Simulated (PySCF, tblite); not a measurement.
# C₃H₅N₃S: bond homolysis, EPR parameters, part 2 of 4

tblite 0.8.0 and PySCF 2.14.0. Atoms count from 0. Earlier steps stand in the parts before.

## Step 9: Single point (C₃H₄N₃S radical, CSC1=N[N]N=C1): PBE0-D3(BJ)/def2-TZVP

Geometry: PBE0-D3(BJ)/def2-SVP.

Job settings and geometry (Å):

```
{"job": {"kind": "sp", "xc": "PBE0", "basis": "def2-TZVP", "d3": "d3bj", "grid": 2}, "charge": 0, "multiplicity": 2}
C     -2.167949     0.254075    -0.395688
S     -1.420422    -0.236040     1.170485
C      0.226912    -0.147381     0.795641
C      1.354414    -0.432126     1.650798
N      2.427956    -0.231477     0.943922
N      2.018908     0.166485    -0.313921
N      0.728829     0.217435    -0.407303
H     -1.834751     1.264316    -0.664750
H     -3.253900     0.228766    -0.240143
H     -1.869690    -0.448539    -1.184016
H      1.367154    -0.755606     2.691436
```

Output:

```text
coarse grid: 10552 points
cycle   1  E = -678.7161155761  dE =  1.198e+00  |g| = 2.734e-01  |ddm| = 2.048e+00
cycle   2  E = -678.6961348922  dE =  1.998e-02  |g| = 3.474e-01  |ddm| = 5.437e-01
cycle   3  E = -678.7491083633  dE = -5.297e-02  |g| = 1.052e-01  |ddm| = 3.161e-01
cycle   4  E = -678.7530900682  dE = -3.982e-03  |g| = 4.872e-02  |ddm| = 8.345e-02
cycle   5  E = -678.7540964442  dE = -1.006e-03  |g| = 1.468e-02  |ddm| = 3.814e-02
cycle   6  E = -678.7542188254  dE = -1.224e-04  |g| = 7.610e-03  |ddm| = 1.496e-02
cycle   7  E = -678.7542632662  dE = -4.444e-05  |g| = 2.750e-03  |ddm| = 7.617e-03
cycle   8  E = -678.7542851573  dE = -2.189e-05  |g| = 1.937e-03  |ddm| = 7.490e-03
cycle   9  E = -678.7542915866  dE = -6.429e-06  |g| = 1.197e-03  |ddm| = 4.360e-03
final grid: 99840 points
cycle  10  E = -678.7430530865  dE = -4.230e-05  |g| = 7.042e-03  |ddm| = 3.676e-02
cycle  11  E = -678.7430239265  dE =  2.916e-05  |g| = 1.013e-02  |ddm| = 1.407e-02
cycle  12  E = -678.7430746154  dE = -5.069e-05  |g| = 1.442e-03  |ddm| = 9.098e-03
cycle  13  E = -678.7430756212  dE = -1.006e-06  |g| = 6.112e-04  |ddm| = 1.287e-03
cycle  14  E = -678.7430758463  dE = -2.251e-07  |g| = 2.466e-04  |ddm| = 5.085e-04
cycle  15  E = -678.7430759315  dE = -8.525e-08  |g| = 1.456e-04  |ddm| = 3.379e-04
cycle  16  E = -678.7430760076  dE = -7.602e-08  |g| = 7.734e-05  |ddm| = 4.839e-04
cycle  17  E = -678.7430760263  dE = -1.870e-08  |g| = 4.620e-05  |ddm| = 3.029e-04
cycle  18  E = -678.7430760283  dE = -2.076e-09  |g| = 2.259e-05  |ddm| = 8.853e-05
converged SCF energy = -678.7430760283
```

It took 58 s on 1 thread of Arm Neoverse N1, shared host; peak memory 0.75 GiB.

## Step 10: Optimising the geometry with GFN2-xTB

This step treats C3H4N3S radical, labelled `CSc1[c]n[nH]n1` (the label fixes atoms and charge, not where charge and spin sit).

Job settings and geometry (Å):

```
{"job": {"kind": "relax", "xc": "GFN2-xTB", "basis": "xTB"}, "charge": 0, "multiplicity": 2}
C     -2.148800     0.690800    -0.048100
S     -1.367500    -0.126400     1.314000
C      0.275600    -0.285200     0.695500
C      1.388200    -0.843300     1.291700
N      2.410900    -0.761600     0.485700
N      1.893600    -0.156700    -0.578500
N      0.625000     0.166300    -0.519700
H     -1.683900     1.678700    -0.235700
H     -3.201700     0.835500     0.258100
H     -2.130300     0.078000    -0.945400
H      2.455900     0.056700    -1.393500
```

Output:

```text
step      E/eV     max force
  0    -553.06921    1.877
  1    -553.15688    0.625
  2    -553.16622    0.303
  3    -553.16898    0.134
  4    -553.17019    0.091
  5    -553.17103    0.060
  6    -553.17133    0.051
  7    -553.17166    0.048
  8    -553.17185    0.037
  9    -553.17199    0.032
 10    -553.17208    0.027
 11    -553.17218    0.037
 12    -553.17227    0.040
 13    -553.17233    0.025
 14    -553.17238    0.020
 15    -553.17243    0.021
 16    -553.17249    0.033
 17    -553.17258    0.040
 18    -553.17269    0.032
 19    -553.17279    0.031
 20    -553.17284    0.026
 21    -553.17288    0.018
 22    -553.17292    0.019
 23    -553.17297    0.025
 24    -553.17303    0.029
 25    -553.17308    0.019
 26    -553.17309    0.007
```

The steps of the relaxation:

| step | energy from step 0 (eV) | largest force (eV/Å) |
| --- | --- | --- |
| 0 | 0.0000 | 1.8768 |
| 1 | -0.0877 | 0.6252 |
| 2 | -0.0970 | 0.3029 |
| 3 | -0.0998 | 0.1338 |
| 4 | -0.1010 | 0.0907 |
| 5 | -0.1018 | 0.0601 |
| 6 | -0.1021 | 0.0507 |
| 7 | -0.1024 | 0.0479 |
| 8 | -0.1026 | 0.0368 |
| 9 | -0.1028 | 0.0320 |
| 10 | -0.1029 | 0.0267 |
| 11 | -0.1030 | 0.0374 |
| 12 | -0.1031 | 0.0399 |
| 13 | -0.1031 | 0.0247 |
| 14 | -0.1032 | 0.0201 |
| 15 | -0.1032 | 0.0213 |
| 16 | -0.1033 | 0.0328 |
| 17 | -0.1034 | 0.0401 |
| 18 | -0.1035 | 0.0324 |
| 19 | -0.1036 | 0.0312 |
| 20 | -0.1036 | 0.0263 |
| 21 | -0.1037 | 0.0177 |
| 22 | -0.1037 | 0.0194 |
| 23 | -0.1038 | 0.0252 |
| 24 | -0.1038 | 0.0289 |
| 25 | -0.1039 | 0.0187 |
| 26 | -0.1039 | 0.0068 |

Distances of close pairs at the start and the end, largest changes first:

| bond | before (Å) | after (Å) | change (Å) |
| --- | --- | --- | --- |
| C0–S1 | 1.770 | 1.815 | +0.045 |
| S1–C2 | 1.763 | 1.729 | -0.033 |
| C2–C3 | 1.380 | 1.405 | +0.025 |
| C0–H7 | 1.108 | 1.085 | -0.023 |
| N5–N6 | 1.310 | 1.332 | +0.022 |
| C0–H8 | 1.106 | 1.085 | -0.021 |
| C2–N6 | 1.343 | 1.330 | -0.013 |
| N4–N5 | 1.329 | 1.316 | -0.013 |

The end geometry stands in the next job.

## Step 11: Vibrational analysis with GFN2-xTB

Job settings and geometry (Å):

```
{"job": {"kind": "ir", "xc": "GFN2-xTB", "basis": "xTB"}, "charge": 0, "multiplicity": 2}
C     -2.156085     0.700720    -0.054095
S     -1.363217    -0.137945     1.346985
C      0.236874    -0.281847     0.706775
C      1.385063    -0.844459     1.289311
N      2.397348    -0.751977     0.470931
N      1.902543    -0.151132    -0.590708
N      0.608612     0.151789    -0.494059
H     -1.658327     1.648924    -0.228811
H     -3.193020     0.855967     0.224372
H     -2.083642     0.068598    -0.933056
H      2.440854     0.074219    -1.413616
```

Output:

```text
mode    cm-1     km/mol
  1      41.3      1.04
  2     116.9      0.14
  3     162.4      1.40
  4     243.3      0.40
  5     326.5      4.10
  6     472.9     34.86
  7     487.7      1.41
  8     588.9      3.30
  9     640.1     46.49
 10     732.7      8.59
 11     894.2      1.37
 12     926.9     18.44
 13     948.8      1.76
 14     960.3     13.19
 15    1092.9     70.09
 16    1118.7     83.45
 17    1268.6      3.23
 18    1313.0      0.19
 19    1323.4      4.61
 20    1364.3    123.21
 21    1430.9      6.10
 22    1433.0     26.64
 23    1443.8     27.35
 24    3044.0      0.81
 25    3049.1      3.14
 26    3066.2      2.37
 27    3430.2     40.05
ZPE 190.930  H(298)-E 211.998  G(298)-E 106.289 kJ/mol  S 354.55 J/(mol K)
```

The strongest bands and the atoms that carry them (share of the mass-weighted mode):

| cm⁻¹ | km/mol | atoms |
| --- | --- | --- |
| 473 | 34.9 | H10 60 %, N5 28 % |
| 640 | 46.5 | H10 31 %, N6 27 %, N4 16 %, C2 13 % |
| 1093 | 70.1 | N5 36 %, N6 32 %, N4 20 % |
| 1119 | 83.5 | H10 65 %, N4 12 % |
| 1364 | 123.2 | C2 35 %, C3 24 %, N4 23 % |
| 1433 | 26.6 | H7 27 %, H9 25 %, C3 15 %, C2 10 % |
| 1444 | 27.4 | C3 19 %, C2 18 %, H7 17 %, H9 17 % |
| 3430 | 40.0 | H10 94 % |

## Step 12: Optimising the geometry at PBE0-D3(BJ)/def2-SVP

This step treats C₃H₄N₃S radical, labelled `CSc1[c]n[nH]n1` (the label fixes atoms and charge, not where charge and spin sit).

Settings changed since step 11:

```diff
@@ -1,2 +1,2 @@
-{"job": {"kind": "ir", "xc": "GFN2-xTB", "basis": "xTB"}, "charge": 0, "multiplicity": 2}
+{"job": {"xc": "PBE0", "basis": "def2-SVP", "d3": "d3bj", "grid": 1, "kind": "geom"}, "charge": 0, "multiplicity": 2}
 C     -2.156085     0.700720    -0.054095
```

Output:

```text
step   0  E = -678.26061766  max force = 0.020094
step   1  E = -678.26135371  max force = 0.008445
step   2  E = -678.26142692  max force = 0.007140
step   3  E = -678.26181911  max force = 0.001732
step   4  E = -678.26185450  max force = 0.002002
step   5  E = -678.26190722  max force = 0.000424
step   6  E = -678.26192686  max force = 0.000438
step   7  E = -678.26193237  max force = 0.000960
step   8  E = -678.26193597  max force = 0.000237
optimisation converged
```

Run time: 2.2 min. Hardware: 1 thread of Arm Neoverse N1, shared host; peak memory 0.53 GiB.

Relaxation path:

| step | energy from step 0 (eV) | largest force component (eV/Å) |
| --- | --- | --- |
| 0 | 0.0000 | 1.0333 |
| 1 | -0.0200 | 0.4343 |
| 2 | -0.0220 | 0.3672 |
| 3 | -0.0327 | 0.0891 |
| 4 | -0.0337 | 0.1029 |
| 5 | -0.0351 | 0.0218 |
| 6 | -0.0356 | 0.0225 |
| 7 | -0.0358 | 0.0494 |
| 8 | -0.0359 | 0.0122 |

Distances of close pairs at the start and the end, largest changes first:

| bond | before (Å) | after (Å) | change (Å) |
| --- | --- | --- | --- |
| C0–H8 | 1.085 | 1.098 | +0.013 |
| C0–H9 | 1.085 | 1.098 | +0.013 |
| C0–H7 | 1.085 | 1.098 | +0.013 |
| C0–S1 | 1.815 | 1.803 | -0.013 |
| S1–C2 | 1.729 | 1.741 | +0.012 |
| N5–N6 | 1.332 | 1.322 | -0.010 |
| C2–C3 | 1.405 | 1.413 | +0.007 |
| C3–N4 | 1.305 | 1.299 | -0.006 |

The end geometry stands in the next job.

| at the end point | value |
| --- | --- |
| point group (found at 0.08 Å tolerance) | Cs |
| rotational constants (GHz, main isotopes) | 6.562, 1.574, 1.280 |
| dipole moment (D) | 2.46 |
| ⟨S²⟩ | 0.758 |

## Step 13: Single point (C₃H₄N₃S radical, CSc1[c]n[nH]n1): PBE0-D3(BJ)/def2-TZVP

Geometry: PBE0-D3(BJ)/def2-SVP.

Job settings and geometry (Å):

```
{"job": {"kind": "sp", "xc": "PBE0", "basis": "def2-TZVP", "d3": "d3bj", "grid": 2}, "charge": 0, "multiplicity": 2}
C     -2.194058     0.558042    -0.152562
S     -1.432535    -0.368075     1.193571
C      0.227664    -0.321424     0.670829
C      1.368092    -0.877415     1.291719
N      2.435783    -0.628909     0.593949
N      1.968644     0.059422    -0.428025
N      0.664141     0.275833    -0.437702
H     -1.783956     1.575384    -0.208219
H     -3.266530     0.600952     0.079264
H     -2.040758     0.049493    -1.113902
H      2.569965     0.412153    -1.162951
```

Output:

```text
coarse grid: 10552 points
cycle   1  E = -678.6809442042  dE =  1.363e+00  |g| = 2.828e-01  |ddm| = 2.048e+00
cycle   2  E = -678.6522324414  dE =  2.871e-02  |g| = 4.128e-01  |ddm| = 4.875e-01
cycle   3  E = -678.7205256007  dE = -6.829e-02  |g| = 7.276e-02  |ddm| = 2.686e-01
cycle   4  E = -678.7217696175  dE = -1.244e-03  |g| = 5.379e-02  |ddm| = 7.186e-02
cycle   5  E = -678.7231320104  dE = -1.362e-03  |g| = 1.037e-02  |ddm| = 4.235e-02
cycle   6  E = -678.7232157679  dE = -8.376e-05  |g| = 4.973e-03  |ddm| = 1.357e-02
cycle   7  E = -678.7232336523  dE = -1.788e-05  |g| = 3.375e-03  |ddm| = 6.298e-03
cycle   8  E = -678.7232433661  dE = -9.714e-06  |g| = 1.622e-03  |ddm| = 4.097e-03
final grid: 99840 points
cycle   9  E = -678.7113648836  dE = -4.243e-05  |g| = 7.155e-03  |ddm| = 3.293e-02
cycle  10  E = -678.7113352561  dE =  2.963e-05  |g| = 1.063e-02  |ddm| = 1.201e-02
cycle  11  E = -678.7113851274  dE = -4.987e-05  |g| = 2.354e-03  |ddm| = 7.999e-03
cycle  12  E = -678.7113876917  dE = -2.564e-06  |g| = 4.958e-04  |ddm| = 1.780e-03
cycle  13  E = -678.7113879637  dE = -2.720e-07  |g| = 2.464e-04  |ddm| = 5.986e-04
cycle  14  E = -678.7113881325  dE = -1.688e-07  |g| = 1.651e-04  |ddm| = 6.399e-04
cycle  15  E = -678.7113881914  dE = -5.884e-08  |g| = 7.385e-05  |ddm| = 4.510e-04
cycle  16  E = -678.7113882001  dE = -8.719e-09  |g| = 3.602e-05  |ddm| = 1.953e-04
converged SCF energy = -678.7113882001
```

Wall time 52 s (1 thread of Arm Neoverse N1, shared host); peak memory 0.84 GiB.

## Step 14: Geometry optimisation with GFN2-xTB

This step treats CH₃S radical, labelled `C[S]` (the label fixes atoms and charge, not where charge and spin sit).

Job settings and geometry (Å):

```
{"job": {"kind": "relax", "xc": "GFN2-xTB", "basis": "xTB"}, "charge": 0, "multiplicity": 2}
C     -2.148800     0.690800    -0.048100
S     -1.367500    -0.126400     1.314000
H     -1.677900     1.662100    -0.237500
H     -3.213200     0.857000     0.238800
H     -2.124200     0.076800    -0.939400
```

Output:

```text
step      E/eV     max force
  0    -186.82661    1.156
  1    -186.84462    0.256
  2    -186.84620    0.132
  3    -186.84681    0.127
  4    -186.84789    0.116
  5    -186.84835    0.072
  6    -186.84848    0.024
  7    -186.84851    0.019
  8    -186.84853    0.020
  9    -186.84855    0.016
 10    -186.84856    0.006
```

Along the way:

| step | energy from step 0 (eV) | largest force (eV/Å) |
| --- | --- | --- |
| 0 | 0.0000 | 1.1565 |
| 1 | -0.0180 | 0.2565 |
| 2 | -0.0196 | 0.1321 |
| 3 | -0.0202 | 0.1272 |
| 4 | -0.0213 | 0.1158 |
| 5 | -0.0217 | 0.0725 |
| 6 | -0.0219 | 0.0237 |
| 7 | -0.0219 | 0.0193 |
| 8 | -0.0219 | 0.0198 |
| 9 | -0.0219 | 0.0164 |
| 10 | -0.0220 | 0.0057 |

Distances of close pairs at the start and the end, largest changes first:

| bond | before (Å) | after (Å) | change (Å) |
| --- | --- | --- | --- |
| C0–H3 | 1.115 | 1.087 | -0.028 |
| C0–S1 | 1.770 | 1.792 | +0.022 |
| C0–H2 | 1.096 | 1.087 | -0.009 |
| C0–H4 | 1.083 | 1.087 | +0.005 |

The next job starts from the end point, and lists it.

## Step 15: Vibrational analysis with GFN2-xTB

Job settings and geometry (Å):

```
{"job": {"kind": "ir", "xc": "GFN2-xTB", "basis": "xTB"}, "charge": 0, "multiplicity": 2}
C     -2.173967     0.700318    -0.045805
S     -1.349509    -0.131130     1.310795
H     -1.678818     1.650489    -0.229723
H     -3.213601     0.868204     0.223795
H     -2.115690     0.072469    -0.931399
```

Output:

```text
mode    cm-1     km/mol
  1     760.0     22.67
  2     902.9      3.50
  3     903.0      3.49
  4    1305.6      0.18
  5    1422.0      8.81
  6    1422.0      8.82
  7    3016.2      0.02
  8    3020.1      2.21
  9    3020.6      2.21
ZPE 94.340  H(298)-E 104.839  G(298)-E 33.468 kJ/mol  S 239.38 J/(mol K)
```

Which atoms move in the most intense modes:

| cm⁻¹ | km/mol | atoms |
| --- | --- | --- |
| 760 | 22.7 | C0 60 %, S1 32 % |
| 903 | 3.5 | H4 43 %, H3 35 %, C0 14 % |
| 903 | 3.5 | H2 50 %, H3 22 %, C0 14 %, H4 13 % |
| 1306 | 0.2 | H2 29 %, H4 29 %, H3 29 %, C0 13 % |
| 1422 | 8.8 | H4 51 %, H2 27 %, H3 16 % |
| 1422 | 8.8 | H3 47 %, H2 36 %, H4 12 % |
| 3020 | 2.2 | H4 49 %, H2 40 % |
| 3021 | 2.2 | H3 66 %, H2 19 % |

## Step 16: Optimising the geometry at PBE0-D3(BJ)/def2-SVP

This step treats CH₃S radical, labelled `C[S]` (the label fixes atoms and charge, not where charge and spin sit).

Job settings and geometry (Å):

```
{"job": {"xc": "PBE0", "basis": "def2-SVP", "d3": "d3bj", "grid": 1, "kind": "geom"}, "charge": 0, "multiplicity": 2}
C     -2.173967     0.700318    -0.045805
S     -1.349509    -0.131130     1.310795
H     -1.678818     1.650489    -0.229723
H     -3.213601     0.868204     0.223795
H     -2.115690     0.072469    -0.931399
```

Output:

```text
step   0  E = -437.71208776  max force = 0.012855
step   1  E = -437.71311443  max force = 0.001880
step   2  E = -437.71313337  max force = 0.000628
step   3  E = -437.71314634  max force = 0.000795
step   4  E = -437.65527228  max force = 0.110337
step   5  E = -437.70136625  max force = 0.054288
step   6  E = -437.71109879  max force = 0.021611
step   7  E = -437.71289189  max force = 0.007273
step   8  E = -437.71314580  max force = 0.002633
step   9  E = -437.71316917  max force = 0.001418
step  10  E = -437.71315765  max force = 0.002809
step  11  E = -437.71317087  max force = 0.001789
step  12  E = -437.71317965  max force = 0.001663
step  13  E = -437.71318879  max force = 0.001433
step  14  E = -437.71319232  max force = 0.000573
step  15  E = -437.71319227  max force = 0.000148
optimisation converged
```

It took 25 s on 1 thread of Arm Neoverse N1, shared host.

Relaxation path: (the energy doesn't fall at every step)

| step | energy from step 0 (eV) | largest force component (eV/Å) |
| --- | --- | --- |
| 0 | 0.0000 | 0.6610 |
| 1 | -0.0279 | 0.0967 |
| 2 | -0.0285 | 0.0323 |
| 3 | -0.0288 | 0.0409 |
| 4 | 1.5460 | 5.6738 |
| 5 | 0.2917 | 2.7916 |
| 6 | 0.0269 | 1.1113 |
| 7 | -0.0219 | 0.3740 |
| 8 | -0.0288 | 0.1354 |
| 9 | -0.0294 | 0.0729 |
| 10 | -0.0291 | 0.1444 |
| 11 | -0.0295 | 0.0920 |
| 12 | -0.0297 | 0.0855 |
| 13 | -0.0300 | 0.0737 |
| 14 | -0.0301 | 0.0295 |
| 15 | -0.0301 | 0.0076 |

Distances of close pairs at the start and the end, largest changes first:

| bond | before (Å) | after (Å) | change (Å) |
| --- | --- | --- | --- |
| C0–H4 | 1.087 | 1.105 | +0.018 |
| C0–H3 | 1.087 | 1.100 | +0.013 |
| C0–H2 | 1.087 | 1.100 | +0.013 |
| C0–S1 | 1.792 | 1.788 | -0.004 |

Final coordinates:

```
C    -2.1767    0.7027   -0.0182
S    -1.2714   -0.0190    1.3444
H    -1.7388    1.6553   -0.3519
H    -3.2452    0.8296    0.2120
H    -2.1010   -0.0088   -0.8600
```

| at the end point | value |
| --- | --- |
| rotational constants (GHz, main isotopes) | 157.0, 13.480, 13.453 |
| dipole moment (D) | 1.66 |
| ⟨S²⟩ | 0.753 |

## Step 17: Optimising the geometry with GFN2-xTB

This step treats C₂H₂N₃ radical, labelled `[c]1cn[nH]n1` (the label fixes atoms and charge, not where charge and spin sit).

Job settings and geometry (Å):

```
{"job": {"kind": "relax", "xc": "GFN2-xTB", "basis": "xTB"}, "charge": 0, "multiplicity": 2}
C      0.274400    -0.283700     0.687000
C      1.380000    -0.849300     1.289200
N      2.431600    -0.765400     0.477600
N      1.902100    -0.140300    -0.590300
N      0.621300     0.156700    -0.497300
H      1.480700    -1.324300     2.281100
H      2.463200     0.066500    -1.397700
```

Output:

```text
step      E/eV     max force
  0    -378.68647    2.441
  1    -378.75949    0.708
  2    -378.76797    0.281
  3    -378.76915    0.095
  4    -378.76952    0.060
  5    -378.76969    0.019
  6    -378.76971    0.015
  7    -378.76972    0.014
  8    -378.76974    0.014
  9    -378.76974    0.009
```

Relaxation path:

| step | energy from step 0 (eV) | largest force (eV/Å) |
| --- | --- | --- |
| 0 | 0.0000 | 2.4413 |
| 1 | -0.0730 | 0.7080 |
| 2 | -0.0815 | 0.2809 |
| 3 | -0.0827 | 0.0947 |
| 4 | -0.0831 | 0.0597 |
| 5 | -0.0832 | 0.0190 |
| 6 | -0.0832 | 0.0151 |
| 7 | -0.0833 | 0.0142 |
| 8 | -0.0833 | 0.0144 |
| 9 | -0.0833 | 0.0087 |

Close pairs (by a distance rule), those that changed most:

| bond | before (Å) | after (Å) | change (Å) |
| --- | --- | --- | --- |
| C1–H5 | 1.104 | 1.067 | -0.037 |
| N2–N3 | 1.346 | 1.324 | -0.022 |
| C0–C1 | 1.380 | 1.394 | +0.014 |
| C1–N2 | 1.331 | 1.323 | -0.008 |
| N3–H6 | 1.005 | 1.010 | +0.005 |
| N3–N4 | 1.318 | 1.315 | -0.003 |
| C0–N4 | 1.310 | 1.311 | +0.001 |

The next job starts from the end point, and lists it.

[end of part 2 of 4]
